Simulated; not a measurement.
# CsY6: from a guess to a relaxed structure, part 2 of 3

The task: take a trial cell of CsY6 to zero force and stress.

DFT PBE, scalar-relativistic, plane waves, PAW. Earlier steps stand in the parts before.

## (3) A loose first relaxation

input.yaml reads:

```yaml
crystal:
  lattice:
    - [5.82604929, 0.0, 0.0]
    - [0.0, 5.82604929, 0.0]
    - [0.0, 0.0, 5.82604929]
  atoms:
    - { symbol: Cs, position: [0.0, 0.0, 0.0] }
    - { symbol: "Y", position: [0.5, 0.5, 0.2] }
    - { symbol: "Y", position: [0.5, 0.5, 0.8] }
    - { symbol: "Y", position: [0.2, 0.5, 0.5] }
    - { symbol: "Y", position: [0.8, 0.5, 0.5] }
    - { symbol: "Y", position: [0.5, 0.2, 0.5] }
    - { symbol: "Y", position: [0.5, 0.8, 0.5] }
basis:
  ecutwfc: 420
kpoints:
  mp_grid: { grid: [4, 4, 4] }
hamiltonian:
  xc: pbe
scf:
  occupations: { method: gaussian, width: 0.1 }
  lower_state_search: "off"
output:
  forces: true
  stress: true
  eigenvalues: true
relax:
  adjacent_minimum: "off"
  f_tol: 0.04
  max_steps: 70
  cell: { stress_tol: 0.4 }
```

Run with:

```bash
dft run input.yaml --threads 1 --pin off --max-ram 2048MiB --backend cpu --events-out ev --progress --plain --runs-dir out
```

Output:

```text
Warning: RAYON_NUM_THREADS=1 ignored (pool sized by the plan → 1); use --threads N
Engine: dft, aarch64-unknown-linux-gnu
Pseudopotentials: kind: paw
Pseudopotential: Cs, paw, valence charge 9, recommended cutoff 420 eV (normal), Cs.paw
Pseudopotential: Y, paw, valence charge 11, recommended cutoff 420 eV (normal), Y.paw
Functional definition: PBE
  parameter kappa = 0.804
  parameter beta = 0.06672455060314922
  exchange = pbe_x(kappa = kappa, mu = beta*pi^2/3)
  correlation = pbe_c(beta = beta)
Crystal: 7 atoms, lattice volume = 197.753 Å³
Basis set: ecut = 420 eV, 3887 PW (Γ), exchange–correlation on 80×80×80 points (8 copies of the dense FFT grid, shifted against one another)
Bands: 45, of which v1, the nominal top of the filled ones, is band 38 counted from 1 (37 counted from 0)
Symmetry: 48 space group operations
Space group: Pm-3m (ITA 221), of the structure as read, at distance tolerance 5.8e-5 Å
k-points: 10 of 64
Non-local potential: Cs, projectors of the file, l = 0: 3, l = 1: 2, l = 2: 2, l = 3: 2
Non-local potential: Y, projectors of the file, l = 0: 3, l = 1: 2, l = 2: 2, l = 3: 1
PAW form: soft (Blöchl's): semilocal exchange-correlation on the pseudo side does not see the compensation charge
PAW one-centre angular grid: Cs, 194 points (default); XC on 64 Gauss nodes
PAW one-centre angular grid: Y, 590 points (default); XC on 64 Gauss nodes
Initial density: superposition of atomic densities (neutral atoms: chi_scale 0, normalization atom), corrected by the library's trained network
Initial wavefunctions: pseudopotential atomic-orbital guess
Functional: x = pbe(κ = 0.804, μ = 0.2195149727645171), c = pbe(β = 0.06672455060314922)
SCF iter   1: F=—  HF=-28738.087313 eV  |F-HF|=—  |Δ(HF+E_count)|=         —  Δρ=2.71e-2  dr2=1.78e0  ethr=1.77e-3  ⟨swp⟩=6.4  Hψ=1838  notcnv=0
preconditioner: auto → Kerker (q_TF=auto, 2.321 Å⁻¹)  [metal: Δε(μ)=0.051 eV  Ē_g=4.079 eV  σ=0.100 eV  W_gap=0.26  n_scr=32 (ndim 8)  ℏωp=13.2 eV  f_vac=0.000  D(μ)=5.82/eV (n_scr^D=32)]
SCF iter   2: F=—  HF=-28737.794189 eV  |F-HF|=—  |Δ(HF+E_count)|=   2.93e-1  Δρ=1.55e-2  dr2=6.39e-1  ethr=1.77e-3  ⟨swp⟩=1.0  Hψ=530  notcnv=0
preconditioner: auto → Resta (q_TF=auto, 2.321 Å⁻¹)  ε∞=11.5  [insulator: Δε(μ)=0.157 eV  Ē_g=4.068 eV  σ=0.100 eV  W_gap=0.72  n_scr=32 (ndim 8)  ℏωp=13.2 eV  f_vac=0.000  D(μ)=5.71/eV (n_scr^D=32)  ε∞_Penn≈11.5]
SCF iter   3: F=—  HF=-28737.660327 eV  |F-HF|=—  |Δ(HF+E_count)|=   1.34e-1  Δρ=2.34e-3  dr2=1.52e-2  ethr=8.52e-4  ⟨swp⟩=2.0  Hψ=578  notcnv=0  defer=11
SCF iter   4: F=—  HF=-28737.661231 eV  |F-HF|=—  |Δ(HF+E_count)|=   9.04e-4  Δρ=5.05e-4  dr2=1.06e-3  ethr=2.03e-5  ⟨swp⟩=3.0  Hψ=854  notcnv=0  defer=11
SCF iter   5: F=—  HF=-28737.661185 eV  |F-HF|=—  |Δ(HF+E_count)|=   4.59e-5  Δρ=1.86e-4  dr2=1.38e-4  ethr=1.41e-6  ⟨swp⟩=2.0  Hψ=554  notcnv=0  defer=11
SCF iter   6: F=—  HF=-28737.661177 eV  |F-HF|=—  |Δ(HF+E_count)|=   8.32e-6  Δρ=5.18e-5  dr2=9.25e-6  ethr=1.84e-7  ⟨swp⟩=2.1  Hψ=583  notcnv=0  defer=11
SCF iter   7: F=—  HF=-28737.660845 eV  |F-HF|=—  |Δ(HF+E_count)|=   3.33e-4  Δρ=1.55e-5  dr2=6.09e-7  ethr=1.23e-8  ⟨swp⟩=2.0  Hψ=772  notcnv=0  defer=15
SCF iter   8: F=-28737.660845 eV  HF=-28737.660845 eV  |F-HF|=2.51e-8  |Δ(HF+E_count)|=   2.93e-7  Δρ=3.77e-6  dr2=3.84e-8  ethr=1.33e-10  ⟨swp⟩=11.0  Hψ=1927  notcnv=0
SCF 1 converged in 8 iterations: F = -28737.660845 eV  dr2 = 3.84e-8
relax step   1: F+E_penalty+E_count = -28737.66084485 eV  Δ(F+E_penalty+E_count) = +0.000e0 eV  max|allowed force component| = 4.771e0 eV/Å  Δτ_max = 0.0000 Å  P = +34.766 GPa  Ω = 197.753 Å³  (8 SCF iters, dr2 threshold 1.00e-7 eV, accepted)
Crystal: 7 atoms, lattice volume = 228.340 Å³
Basis set: ecut = 420 eV, 4457 PW (Γ), exchange–correlation on 80×80×80 points (8 copies of the dense FFT grid, shifted against one another)
Initial density: handed on by an earlier stage of this run
Initial wavefunctions: those handed on with the density
SCF iter   1: F=—  HF=-28744.868119 eV  |F-HF|=—  |Δ(HF+E_count)|=         —  Δρ=2.08e-2  dr2=5.61e0  ethr=3.10e-3  ⟨swp⟩=7.9  Hψ=1855  notcnv=0
preconditioner: auto → Kerker (q_TF=auto, 2.266 Å⁻¹)  [metal: Δε(μ)=0.086 eV  Ē_g=3.967 eV  σ=0.100 eV  W_gap=0.42  n_scr=32 (ndim 8)  ℏωp=12.3 eV  f_vac=0.000  D(μ)=8.37/eV (n_scr^D=80)]
SCF iter   2: F=—  HF=-28744.120117 eV  |F-HF|=—  |Δ(HF+E_count)|=   7.48e-1  Δρ=1.19e-2  dr2=1.89e0  ethr=3.10e-3  ⟨swp⟩=2.1  Hψ=628  notcnv=0  defer=2
SCF iter   3: F=—  HF=-28743.783225 eV  |F-HF|=—  |Δ(HF+E_count)|=   3.37e-1  Δρ=2.88e-3  dr2=4.32e-2  ethr=2.52e-3  ⟨swp⟩=2.3  Hψ=607  notcnv=0  defer=8
SCF iter   4: F=—  HF=-28743.776445 eV  |F-HF|=—  |Δ(HF+E_count)|=   6.78e-3  Δρ=1.29e-3  dr2=2.36e-2  ethr=5.76e-5  ⟨swp⟩=2.2  Hψ=803  notcnv=0  defer=7
SCF iter   5: F=—  HF=-28743.771537 eV  |F-HF|=—  |Δ(HF+E_count)|=   4.91e-3  Δρ=3.64e-4  dr2=1.00e-3  ethr=3.15e-5  ⟨swp⟩=2.0  Hψ=535  notcnv=0  defer=7
SCF iter   6: F=—  HF=-28743.771320 eV  |F-HF|=—  |Δ(HF+E_count)|=   2.17e-4  Δρ=1.26e-4  dr2=5.42e-5  ethr=1.33e-6  ⟨swp⟩=2.0  Hψ=631  notcnv=0  defer=7
SCF iter   7: F=—  HF=-28743.770970 eV  |F-HF|=—  |Δ(HF+E_count)|=   3.50e-4  Δρ=2.87e-5  dr2=3.44e-6  ethr=7.22e-8  ⟨swp⟩=2.1  Hψ=724  notcnv=0  defer=7
SCF iter   8: F=-28743.770971 eV  HF=-28743.770971 eV  |F-HF|=5.65e-8  |Δ(HF+E_count)|=   1.21e-6  Δρ=9.08e-6  dr2=4.97e-7  ethr=9.33e-10  ⟨swp⟩=10.3  Hψ=2001  notcnv=0
SCF 2 converged in 8 iterations: F = -28743.770971 eV  dr2 = 4.97e-7
relax step   2: F+E_penalty+E_count = -28743.77097126 eV  Δ(F+E_penalty+E_count) = -6.110e0 eV  max|allowed force component| = 6.807e-1 eV/Å  Δτ_max = 0.0588 Å  P = +21.292 GPa  Ω = 228.340 Å³  energy of the carried Pulay correction = -9.379e-4 eV  (8 SCF iters, dr2 threshold 7.00e-7 eV, accepted)
Crystal: 7 atoms, lattice volume = 261.647 Å³
Basis set: ecut = 420 eV, 5137 PW (Γ), exchange–correlation on 80×80×80 points (8 copies of the dense FFT grid, shifted against one another)
SCF iter   1: F=—  HF=-28747.804025 eV  |F-HF|=—  |Δ(HF+E_count)|=         —  Δρ=1.33e-2  dr2=2.73e0  ethr=3.10e-3  ⟨swp⟩=7.9  Hψ=1507  notcnv=0
preconditioner: auto → Kerker (q_TF=auto, 2.215 Å⁻¹)  [metal: Δε(μ)=0.055 eV  Ē_g=3.724 eV  σ=0.100 eV  W_gap=0.30  n_scr=56 (ndim 8)  ℏωp=11.5 eV  f_vac=0.000  D(μ)=13.45/eV (n_scr^D=122)]
SCF iter   2: F=—  HF=-28747.469893 eV  |F-HF|=—  |Δ(HF+E_count)|=   3.34e-1  Δρ=7.55e-3  dr2=9.58e-1  ethr=3.10e-3  ⟨swp⟩=1.0  Hψ=530  notcnv=0
SCF iter   3: F=—  HF=-28747.311692 eV  |F-HF|=—  |Δ(HF+E_count)|=   1.58e-1  Δρ=2.18e-3  dr2=3.01e-2  ethr=1.28e-3  ⟨swp⟩=2.3  Hψ=615  notcnv=0  defer=2
SCF iter   4: F=—  HF=-28747.307255 eV  |F-HF|=—  |Δ(HF+E_count)|=   4.44e-3  Δρ=8.24e-4  dr2=1.41e-2  ethr=4.01e-5  ⟨swp⟩=2.6  Hψ=755  notcnv=0  defer=3
SCF iter   5: F=—  HF=-28747.304052 eV  |F-HF|=—  |Δ(HF+E_count)|=   3.20e-3  Δρ=3.32e-4  dr2=7.78e-4  ethr=1.88e-5  ⟨swp⟩=2.0  Hψ=556  notcnv=0  defer=3
SCF iter   6: F=—  HF=-28747.303975 eV  |F-HF|=—  |Δ(HF+E_count)|=   7.69e-5  Δρ=9.32e-5  dr2=4.48e-5  ethr=1.04e-6  ⟨swp⟩=2.0  Hψ=633  notcnv=0  defer=3
SCF iter   7: F=—  HF=-28747.303767 eV  |F-HF|=—  |Δ(HF+E_count)|=   2.08e-4  Δρ=2.89e-5  dr2=4.34e-6  ethr=5.98e-8  ⟨swp⟩=2.0  Hψ=762  notcnv=0  defer=4
SCF iter   8: F=-28747.303770 eV  HF=-28747.303769 eV  |F-HF|=1.98e-7  |Δ(HF+E_count)|=   2.02e-6  Δρ=8.15e-6  dr2=3.51e-7  ethr=9.33e-10  ⟨swp⟩=9.1  Hψ=2050  notcnv=0
SCF 3 converged in 8 iterations: F = -28747.303770 eV  dr2 = 3.51e-7
relax step   3: F+E_penalty+E_count = -28747.30376968 eV  Δ(F+E_penalty+E_count) = -3.533e0 eV  max|allowed force component| = 8.427e-2 eV/Å  Δτ_max = 0.0186 Å  P = +13.061 GPa  Ω = 261.647 Å³  energy of the carried Pulay correction = -1.747e-3 eV  (8 SCF iters, dr2 threshold 7.00e-7 eV, accepted)
[... from here on, the SCF cycles and remarks between the steps are left out ...]
relax step   4: F+E_penalty+E_count = -28749.54754310 eV  Δ(F+E_penalty+E_count) = -2.244e0 eV  max|allowed force component| = 4.228e-1 eV/Å  Δτ_max = 0.0095 Å  P = +7.811 GPa  Ω = 297.229 Å³  energy of the carried Pulay correction = -2.440e-3 eV  (8 SCF iters, dr2 threshold 7.00e-7 eV, accepted)
relax step   5: F+E_penalty+E_count = -28751.00619136 eV  Δ(F+E_penalty+E_count) = -1.459e0 eV  max|allowed force component| = 7.097e-1 eV/Å  Δτ_max = 0.0006 Å  P = +4.117 GPa  Ω = 336.822 Å³  energy of the carried Pulay correction = -3.066e-3 eV  (8 SCF iters, dr2 threshold 7.00e-7 eV, accepted)
relax step   6: F+E_penalty+E_count = -28751.78782890 eV  Δ(F+E_penalty+E_count) = -7.816e-1 eV  max|allowed force component| = 7.547e-1 eV/Å  Δτ_max = 0.0140 Å  P = +1.388 GPa  Ω = 379.775 Å³  energy of the carried Pulay correction = -3.619e-3 eV  (8 SCF iters, dr2 threshold 7.00e-7 eV, accepted)
relax step   7: F+E_penalty+E_count = -28752.06918221 eV  Δ(F+E_penalty+E_count) = -2.814e-1 eV  max|allowed force component| = 5.629e-1 eV/Å  Δτ_max = 0.0290 Å  P = +0.003 GPa  Ω = 412.681 Å³  energy of the carried Pulay correction = -3.977e-3 eV  (8 SCF iters, dr2 threshold 7.00e-7 eV, accepted)
relax step   8: F+E_penalty+E_count = -28752.06719597 eV  Δ(F+E_penalty+E_count) = +1.986e-3 eV  max|allowed force component| = 6.323e-1 eV/Å  Δτ_max = 0.0671 Å  P = +0.940 GPa  Ω = 414.712 Å³  energy of the carried Pulay correction = -3.997e-3 eV  (7 SCF iters, dr2 threshold 7.00e-7 eV, rejected (line search))
relax step   9: F+E_penalty+E_count = -28752.15324363 eV  Δ(F+E_penalty+E_count) = -8.406e-2 eV  max|allowed force component| = 6.805e-2 eV/Å  Δτ_max = 0.0335 Å  P = +0.114 GPa  Ω = 419.459 Å³  energy of the carried Pulay correction = -4.045e-3 eV  (9 SCF iters, accepted)
relax step  10: F+E_penalty+E_count = -28752.15645000 eV  Δ(F+E_penalty+E_count) = -3.206e-3 eV  max|allowed force component| = 1.509e-3 eV/Å  Δτ_max = 0.0068 Å  P = -0.009 GPa  Ω = 423.865 Å³  energy of the carried Pulay correction = -4.088e-3 eV  (6 SCF iters, dr2 threshold 2.89e-7 eV, accepted)
relax step  11: F+E_penalty+E_count = -28752.63631026 eV  Δ(F+E_penalty+E_count) = -4.799e-1 eV  max|allowed force component| = 1.235e-2 eV/Å  Δτ_max = 0.0000 Å  P = +1.350 GPa  Ω = 423.865 Å³  stress off target by 1.35e0 GPa  SCF on the basis re-selected at this cell (its energy is not comparable with the rows above)  (8 SCF iters)
relax step  12: F+E_penalty+E_count = -28752.85525327 eV  Δ(F+E_penalty+E_count) = -2.189e-1 eV  max|allowed force component| = 2.891e-2 eV/Å  Δτ_max = 0.0231 Å  P = +0.663 GPa  Ω = 459.030 Å³  energy of the carried Pulay correction = -3.387e-4 eV  (7 SCF iters, dr2 threshold 7.00e-7 eV, accepted)
relax step  13: F+E_penalty+E_count = -28752.96093627 eV  Δ(F+E_penalty+E_count) = -1.057e-1 eV  max|allowed force component| = 9.610e-2 eV/Å  Δτ_max = 0.0428 Å  P = +0.093 GPa  Ω = 511.621 Å³  energy of the carried Pulay correction = -8.908e-4 eV  (7 SCF iters, dr2 threshold 7.00e-7 eV, accepted)
relax step  14: F+E_penalty+E_count = -28752.96358395 eV  Δ(F+E_penalty+E_count) = -2.648e-3 eV  max|allowed force component| = 4.636e-3 eV/Å  Δτ_max = 0.0062 Å  P = -0.007 GPa  Ω = 512.837 Å³  energy of the carried Pulay correction = -9.041e-4 eV  (6 SCF iters, dr2 threshold 5.77e-7 eV, accepted)
iter 1 solved again at ethr=1.97e-5 eV; its pass at ethr=3.10e-3 eV (dr2=1.48e-2 eV) is discarded
SCF iter   1: F=—  HF=-28752.963684 eV  |F-HF|=—  |Δ(HF+E_count)|=         —  Δρ=4.22e-5  dr2=1.09e-6  ethr=1.97e-5  ⟨swp⟩=3.9  Hψ=2781  notcnv=0
eigensolver tolerance schedule: the retry pair's looser diagonalisation over-reported the residual by 13513.96 of it (diagonalisation noise at an unbounded share of the residual, at the tolerance the schedule requests for it); recorded, not acted on — ethr = c·dr2/N_el stays at c = 1.0e-1
preconditioner: auto → LDOS  [metal: Δε(μ)=0.009 eV  Ē_g=1.286 eV  σ=0.100 eV  W_gap=0.05  n_scr=80 (ndim 8)  ℏωp=7.1 eV  f_vac=0.130  D(μ)=24.45/eV (n_scr^D=202)  β→1.0]
SCF iter   2: F=—  HF=-28752.964225 eV  |F-HF|=—  |Δ(HF+E_count)|=   5.41e-4  Δρ=6.59e-6  dr2=1.99e-7  ethr=1.46e-9  ⟨swp⟩=4.5  Hψ=1383  notcnv=0
SCF iter   3: F=—  HF=-28752.964225 eV  |F-HF|=—  |Δ(HF+E_count)|=   4.12e-8  Δρ=2.92e-6  dr2=2.46e-8  ethr=2.66e-10  ⟨swp⟩=3.1  Hψ=934  notcnv=0
SCF iter   4: F=—  HF=-28752.964225 eV  |F-HF|=—  |Δ(HF+E_count)|=   3.74e-8  Δρ=1.45e-6  dr2=6.01e-9  ethr=5.97e-12  ⟨swp⟩=9.0  Hψ=1920  notcnv=0
SCF iter   5: F=-28752.964225 eV  HF=-28752.964225 eV  |F-HF|=1.06e-10  |Δ(HF+E_count)|=   1.15e-8  Δρ=4.14e-7  dr2=1.16e-9  ethr=5.97e-12  ⟨swp⟩=5.1  Hψ=1410  notcnv=0
SCF 15 converged in 5 iterations: F = -28752.964225 eV  dr2 = 1.16e-9
relax step  15: F+E_penalty+E_count = -28752.96422547 eV  Δ(F+E_penalty+E_count) = -6.415e-4 eV  max|allowed force component| = 4.528e-3 eV/Å  Δτ_max = 0.0000 Å  P = -0.006 GPa  Ω = 512.837 Å³  stress off target by 5.99e-3 GPa  SCF on the basis re-selected at this cell (its energy is not comparable with the rows above)  (5 SCF iters)
basis re-selected at this cell: Δ(F+E_penalty+E_count) = -6.415e-4 eV, ΔP = +0.001 GPa vs the last step (what re-selecting the basis moved, of the pressure what is left beyond the Pulay correction that the steps carried, after the strain that the cell walked since its last selection, with what the two solves' SCF thresholds leave and, on support functions, any second-order correction that the steps lacked; it is no measure of the basis error at this ecutwfc). This SCF's stress stands 5.99e-3 GPa from its target on what of the cell is left free (relax.cell.stress_tol is 4.00e-1 GPa) and its largest allowed force component is 4.53e-3 eV/Å (relax.f_tol is 4.00e-2 eV/Å): within both
SCF converged after 5 iterations
Free energy (F): -28752.964225 eV
Harris-Foulkes:  -28752.964225 eV  (|F-HF|=1.06e-10)
Internal energy: -28752.841984 eV  (E = F + TS)
E sigma→0 (E₀):  -28752.903105 eV
Entropy (-TS):   -0.122242 eV (-17.463 meV/atom)
Fermi energy:    2.891498 eV
--- Per-component energies (eV) ---
  E_band       = -1251.986483
  E_kinetic    = 1966.534466
  E_local      = -7849.274175  (includes V_loc(G=0)·N_el)
  E_nonlocal   = 336.012957
  E_hartree    = 2971.092101
  E_xc         = -1202.951423
  E_vxc        = -1305.797393  (∫ρ·V_xc dr)
  E_paw        = -22019.788158  (= ΣΔE_a)
  E_vpaw       = -341.648576  (= ΣTr[D̂ρ^β])
  E_aug_tail   = 0.000017  (compensation charges beyond the density's cutoff)
  E_ewald      = -2954.467768
  E_smearing   = -0.122242  (= −TS)
  E_closure    = 0.000000  (closes the sum)
  Σ components = -28752.964225   (vs F -28752.964225, Δ=0.00e0)
--- Forces (eV/Å), atoms counted from 1 ---
  atom   1  Cs    -0.00000000    -0.00000000     0.00000000
  atom   2  Y     -0.00000000    -0.00000000     0.00452767
  atom   3  Y      0.00000000     0.00000000    -0.00452767
  atom   4  Y      0.00452767     0.00000000    -0.00000000
  atom   5  Y     -0.00452767    -0.00000000     0.00000000
  atom   6  Y     -0.00000000     0.00452767    -0.00000000
  atom   7  Y      0.00000000    -0.00452767     0.00000000
  max |Σ_I F_I| component: 2.60e-18 eV/Å
--- Stress (GPa, compression-positive) ---
       -0.005987      -0.000000      -0.000000
       -0.000000      -0.005987      -0.000000
       -0.000000      -0.000000      -0.005987
  P = ⅓ Tr σ = -0.0060 GPa (-0.060 kbar)
--- Band table (eV; the first three rows and the last of 10) ---
  k-point 0: bands = ["-40.1808", "-40.0967", "-40.0967", "-40.0967", "-40.0924", "-40.0924", "-20.5533", "-20.4429", "-20.3219", "-20.3219", "-20.3219", "-20.3157", "-20.3157", "-20.3157", "-20.1445", "-20.1445", "-20.1445", "-20.0422", "-20.0422", "-19.9761", "-19.9761", "-19.9761", "-19.8281", "-19.8281", "-19.8281", "-7.2136", "-7.2136", "-7.2136", "-0.4065", "1.6627", "2.1214", "2.1214", "2.1791", "2.1791", "2.1791", "2.9276", "2.9618", "2.9618", "2.9618", "3.0894", "3.0894", "3.0894", "3.5629", "3.5629", "3.8470"]
  k-point 1: bands = ["-40.1777", "-40.1125", "-40.0967", "-40.0967", "-40.0924", "-40.0797", "-20.5298", "-20.4429", "-20.3534", "-20.3317", "-20.3317", "-20.3219", "-20.3083", "-20.3083", "-20.1445", "-20.1366", "-20.1366", "-20.0422", "-20.0292", "-19.9835", "-19.9835", "-19.9761", "-19.8270", "-19.8262", "-19.8262", "-7.2140", "-7.2136", "-7.2136", "-0.2732", "1.4494", "1.7845", "2.2023", "2.2071", "2.2071", "2.6410", "2.8095", "2.8658", "2.8852", "2.8852", "3.0641", "3.1872", "3.1872", "3.5428", "3.6445", "3.6848"]
  k-point 2: bands = ["-40.1740", "-40.1217", "-40.0967", "-40.0967", "-40.0924", "-40.0742", "-20.4917", "-20.4429", "-20.4039", "-20.3374", "-20.3374", "-20.3219", "-20.3050", "-20.3050", "-20.1445", "-20.1281", "-20.1281", "-20.0422", "-20.0181", "-19.9913", "-19.9913", "-19.9761", "-19.8260", "-19.8244", "-19.8244", "-7.2143", "-7.2135", "-7.2135", "-0.0877", "1.0450", "1.9451", "2.2389", "2.2389", "2.3030", "2.5530", "2.7518", "2.8240", "2.8240", "2.8941", "3.1062", "3.3292", "3.3292", "3.4469", "3.4845", "3.4845"]
  k-point 9: bands = ["-40.1562", "-40.1217", "-40.1217", "-40.1217", "-40.0672", "-40.0672", "-20.4429", "-20.3896", "-20.3896", "-20.3896", "-20.3515", "-20.3515", "-20.3515", "-20.2908", "-20.1135", "-20.1135", "-20.1135", "-20.0079", "-20.0079", "-20.0079", "-20.0019", "-20.0019", "-20.0019", "-19.7567", "-19.7567", "-7.2141", "-7.2141", "-7.2141", "0.8634", "1.1810", "1.1810", "1.1810", "2.3769", "2.4699", "2.5884", "2.5884", "2.5884", "3.0864", "3.0864", "3.0864", "3.4619", "3.4619", "3.6698", "3.6698", "3.6698"]
--- Relaxed structure (13 steps of the walk, 12 accepted, 2 SCFs on fresh bases) ---
  F+E_penalty+E_count = -28752.96422547 eV   max|allowed force component| = 4.528e-3 eV/Å   (the final SCF, on the basis selected at the relaxed cell)
  cell:  # Å, volume = 512.8371 Å³
    - [8.004357300202175, -6.419766481290785e-33, 4.4296388720906425e-33]
    - [-3.980255218400287e-33, 8.004357300202175, 1.5407439555097885e-33]
    - [3.2098832406453945e-34, 2.5679065925163146e-33, 8.004357300202175]
  atoms:
    - { symbol: Cs, position: [1.0447939015604984e-18, 3.4028910788738997e-19, -1.4887648470073355e-19] }
    - { symbol: Y, position: [0.5, 0.5, 0.20950387416530494] }
    - { symbol: Y, position: [0.5, 0.5, 0.7904961258346951] }
    - { symbol: Y, position: [0.20950387416530494, 0.5, 0.5] }
    - { symbol: Y, position: [0.7904961258346951, 0.5, 0.5] }
    - { symbol: Y, position: [0.5, 0.20950387416530494, 0.5] }
    - { symbol: Y, position: [0.5, 0.7904961258346951, 0.5] }
```

Run time: 2.6 min. Hardware: 1 thread of Arm Neoverse V1, shared host; peak memory 0.68 GiB.

The steps of the relaxation:

```csv
step,E - E(step 1) (eV/cell),largest force component (eV/Å),pressure (GPa),volume (Å³)
1,0.0000,4.7707,34.77,197.75
2,-6.1101,0.6807,21.29,228.34
3,-9.6429,0.0843,13.06,261.65
4,-11.8867,0.4228,7.81,297.23
5,-13.3453,0.7097,4.12,336.82
6,-14.1270,0.7547,1.39,379.78
7,-14.4083,0.5629,0.00,412.68
8,-14.4064,0.6323,0.94,414.71
9,-14.4924,0.0681,0.11,419.46
10,-14.4956,0.0015,-0.01,423.87
11,-14.9755,0.0123,1.35,423.87
12,-15.1944,0.0289,0.66,459.03
13,-15.3001,0.0961,0.09,511.62
14,-15.3027,0.0046,-0.01,512.84
15,-15.3034,0.0045,-0.01,512.84
```

Step 1 is the start. Steps 11, 15 each repeat the geometry before them on a plane-wave basis chosen anew, so the energy can jump there without any move. Step 8 was tried and not accepted.

|  | before | after | change |
| --- | --- | --- | --- |
| a (Å) | 5.826 | 8.004 | +37.4 % |
| b (Å) | 5.826 | 8.004 | +37.4 % |
| c (Å) | 5.826 | 8.004 | +37.4 % |
| volume (Å³/atom) | 28.25 | 73.26 | +159.3 % |
| shortest distance (Å) | 2.330 | 3.288 | +41.1 % |
| space group (0.01 Å) | Pm-3m | Pm-3m | same |

Forces and stress were held to the start's 48 operations: a distortion of lower symmetry was not tested.

[end of part 2 of 3]
